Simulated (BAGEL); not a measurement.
**PBE0/6-311+G(d,p) (density fitting with qzvpp-jkfit) run of B2H2F2 (SMILES BB(F)F)**

Aim: the energy change on altering one bond length of B2H2F2 at PBE0/6-311+G** (density fitting with qzvpp-jkfit), from 2 runs. 

Program for the calculation: BAGEL 1.2.2.

3 further runs of the same task are left out: 1 that didn't finish, 2 set aside as unsound or not needed. Runs told in other sessions of the task aren't counted.

### Step 1. Starting point

B2H2F2: 6 atoms, total charge 0, spin state singlet. As SMILES, `BB(F)F`. The coordinates come from a GFN2-xTB relaxation.

Bond lengths: B1–B2 1.666 Å, B2–F3 1.327 Å, B2–F4 1.326 Å, B1–H5 1.168 Å, B1–H6 1.168 Å. Angles: B1–B2–F3 124.1°, B1–B2–F4 124.5°, F3–B2–F4 111.4°, B2–B1–H5 121.9°, B2–B1–H6 121.9°, H5–B1–H6 116.2°.

### Step 2. A single-point energy at PBE0/6-311+G(d,p) (density fitting with qzvpp-jkfit)

The input, job.json:

```json
{ "bagel" : [

{
  "title" : "molecule",
  "basis" : "6-311+gss.json",
  "df_basis" : "qzvpp-jkfit",
  "angstrom" : true,
  "geometry" : [
    { "atom" : "B", "xyz" : [      -0.384060,       0.723310,      -0.312960 ] },
    { "atom" : "B", "xyz" : [       0.345050,      -0.650110,       0.286370 ] },
    { "atom" : "F", "xyz" : [       0.646000,      -1.713150,      -0.448520 ] },
    { "atom" : "F", "xyz" : [       0.700630,      -0.821130,       1.551970 ] },
    { "atom" : "H", "xyz" : [      -1.545580,       0.840870,      -0.348270 ] },
    { "atom" : "H", "xyz" : [       0.237960,       1.620200,      -0.728600 ] }
  ]
},

{ "title" : "ks", "xc_func" : "pbe0" },

{ "title" : "print", "file" : "orbitals.molden", "orbitals" : true }

]}
```

The basis set 6-311+G** is read from a file made from the Basis Set Exchange's data (not shown).

On the command line:

```console
$ BAGEL_NUM_THREADS=1 BAGEL job.json > job.out
```

Log:

```text
* using 1 threads per process

  ===============================================================
  ===============================================================

  *** Geometry ***

  { "atom" : "B", "xyz" : [     -0.725768,      1.366858,     -0.591409 ] },
  { "atom" : "B", "xyz" : [      0.652050,     -1.228530,      0.541161 ] },
  { "atom" : "F", "xyz" : [      1.220763,     -3.237384,     -0.847580 ] },
  { "atom" : "F", "xyz" : [      1.323999,     -1.551711,      2.932798 ] },
  { "atom" : "H", "xyz" : [     -2.920723,      1.589014,     -0.658135 ] },
  { "atom" : "H", "xyz" : [      0.449679,      3.061734,     -1.376854 ] },

  Number of auxiliary basis functions:      340

  Since a DF basis is specified, we compute 2- and 3-index integrals:
    o Being stored without compression. Storage requirement is 0.027 GB

  Number of basis functions:      100
  Number of electrons      :       30

    * METHOD: MOLECULE                             0.12

  *** Kohn-Sham DFT ***

    * Removing 9902 points whose weight is below 1.00e-10
    * Grid points: 79534

  === Nuclear Repulsion ===
    93.9485277830

       - DIIS with orbital gradients will be used.

  === KS iteration (pbe0 / 6-311+gss.json) ===
      0       -205.43579998          0.23729523           0.28
      1       -168.70936969          0.15509462           0.28
      2       -191.56414399          0.21123012           0.28
      3       -233.48730143          0.13798650           0.27
      4       -239.00271663          0.12292586           0.28
      5       -240.83337963          0.11258202           0.27
      6       -241.42761140          0.11124682           0.28
      7       -175.31591318          0.16427061           0.28
      8       -242.46105970          0.10473100           0.28
      9       -243.63256830          0.10788191           0.27
     10       -241.91719648          0.11336835           0.27
     11       -248.81450109          0.07523806           0.27
     12       -249.96937346          0.03935100           0.27
     13       -250.41301051          0.01194960           0.27
     14       -250.46676681          0.00122791           0.27
     15       -250.46701017          0.00103039           0.27
     16       -250.46724372          0.00030778           0.27
     17       -250.46726731          0.00002097           0.27
     18       -250.46726736          0.00001860           0.26
     19       -250.46726744          0.00000187           0.26
     20       -250.46726744          0.00000077           0.27
     21       -250.46726744          0.00000012           0.27
     22       -250.46726744          0.00000011           0.27
     23       -250.46726744          0.00000002           0.28
     24       -250.46726744          0.00000001           0.27
    * SCF iteration converged.

    * Permanent dipole moment:
           (    0.281842,    -0.530945,     0.225040) a.u.

    * METHOD: KS                                   7.15

    * METHOD: PRINT                                0.02

  ===============================================================
```

It took 7.5 s on 1 thread of Arm Neoverse V2, shared host; peak memory 0.37 GiB.

### Step 3. The distorted shape, same level

The input, input.json:

```json
{ "bagel" : [

{
  "title" : "molecule",
  "basis" : "6-311+gss.json",
  "df_basis" : "qzvpp-jkfit",
  "angstrom" : true,
  "geometry" : [
    { "atom" : "B", "xyz" : [      -0.967338,       1.822027,      -0.792416 ] },
    { "atom" : "B", "xyz" : [       0.345050,      -0.650110,       0.286370 ] },
    { "atom" : "F", "xyz" : [       0.646000,      -1.713150,      -0.448520 ] },
    { "atom" : "F", "xyz" : [       0.700630,      -0.821130,       1.551970 ] },
    { "atom" : "H", "xyz" : [      -2.128858,       1.939587,      -0.827726 ] },
    { "atom" : "H", "xyz" : [      -0.345318,       2.718917,      -1.208056 ] }
  ]
},

{ "title" : "ks", "xc_func" : "pbe0" },

{ "title" : "print", "file" : "orbitals.molden", "orbitals" : true }

]}
```

The basis set 6-311+G** is read from a file made from the Basis Set Exchange's data (not shown).

On the command line:

```console
$ BAGEL_NUM_THREADS=1 BAGEL input.json > input.out
```

Log:

```text
* using 1 threads per process

  ===============================================================
  ===============================================================

  *** Geometry ***

  { "atom" : "B", "xyz" : [     -1.828004,      3.443132,     -1.497449 ] },
  { "atom" : "B", "xyz" : [      0.652050,     -1.228530,      0.541161 ] },
  { "atom" : "F", "xyz" : [      1.220763,     -3.237384,     -0.847580 ] },
  { "atom" : "F", "xyz" : [      1.323999,     -1.551711,      2.932798 ] },
  { "atom" : "H", "xyz" : [     -4.022959,      3.665288,     -1.564175 ] },
  { "atom" : "H", "xyz" : [     -0.652556,      5.138008,     -2.282895 ] },

  Number of auxiliary basis functions:      340

  Since a DF basis is specified, we compute 2- and 3-index integrals:
    o Being stored without compression. Storage requirement is 0.027 GB

  Number of basis functions:      100
  Number of electrons      :       30

    * METHOD: MOLECULE                             0.12

  *** Kohn-Sham DFT ***

    * Removing 8447 points whose weight is below 1.00e-10
    * Grid points: 80989

  === Nuclear Repulsion ===
    82.4247520678

       - DIIS with orbital gradients will be used.

  === KS iteration (pbe0 / 6-311+gss.json) ===
      0       -203.91693464          0.23525032           0.28
      1       -144.85671458          0.14709162           0.27
      2       -189.74027362          0.20416018           0.27
      3       -231.61879027          0.13436063           0.27
      4       -237.87076004          0.10440738           0.27
      5       -240.47621893          0.08458568           0.27
      6       -248.79716124          0.06514808           0.27
      7       -216.13501416          0.16234154           0.27
      8       -250.11919883          0.01870807           0.28
      9       -250.28830169          0.00841502           0.27
     10       -250.29198018          0.00840396           0.26
     11       -250.32637753          0.00122469           0.27
     12       -250.32710109          0.00019088           0.27
     13       -250.32711405          0.00006616           0.27
     14       -250.32711571          0.00002828           0.27
     15       -250.32711590          0.00001010           0.27
     16       -250.32711593          0.00000150           0.27
     17       -250.32711593          0.00000036           0.27
     18       -250.32711593          0.00000019           0.27
     19       -250.32711593          0.00000011           0.27
     20       -250.32711593          0.00000001           0.27
     21       -250.32711593          0.00000001           0.27
    * SCF iteration converged.

    * Permanent dipole moment:
           (    0.407743,    -0.768392,     0.331384) a.u.

    * METHOD: KS                                   6.30

    * METHOD: PRINT                                0.02

  ===============================================================
```

It took 6.6 s on 1 thread of Arm Neoverse V2, shared host; peak memory 0.37 GiB.

### Step 4. Summary of results

Level: PBE0/6-311+G** (density fitting with qzvpp-jkfit).

| quantity | value |
| --- | --- |
| first shape: total energy | -250.46727 Eh |
| first shape: dipole moment | 1.63 D |
| first shape: HOMO energy | -9.66 eV |
| first shape: LUMO energy | -2.59 eV |
| first shape: HOMO–LUMO gap | 7.07 eV |
| distorted shape: total energy | -250.32712 Eh |
| distorted shape: dipole moment | 2.37 D |
| distorted shape: HOMO energy | -7.07 eV |
| distorted shape: LUMO energy | -2.67 eV |
| distorted shape: HOMO–LUMO gap | 4.40 eV |
| energy change with the B1–B2 bond stretched from 1.666 to 3.000 Å | 3.814 eV |

In words: With the B1–B2 bond stretched from 1.666 to 3.000 Å the energy rises by 3.81 eV (88 kcal/mol). The first shape isn't relaxed at this level, so the change isn't measured from a minimum. A restricted reference can't describe the breaking bond well at this length.
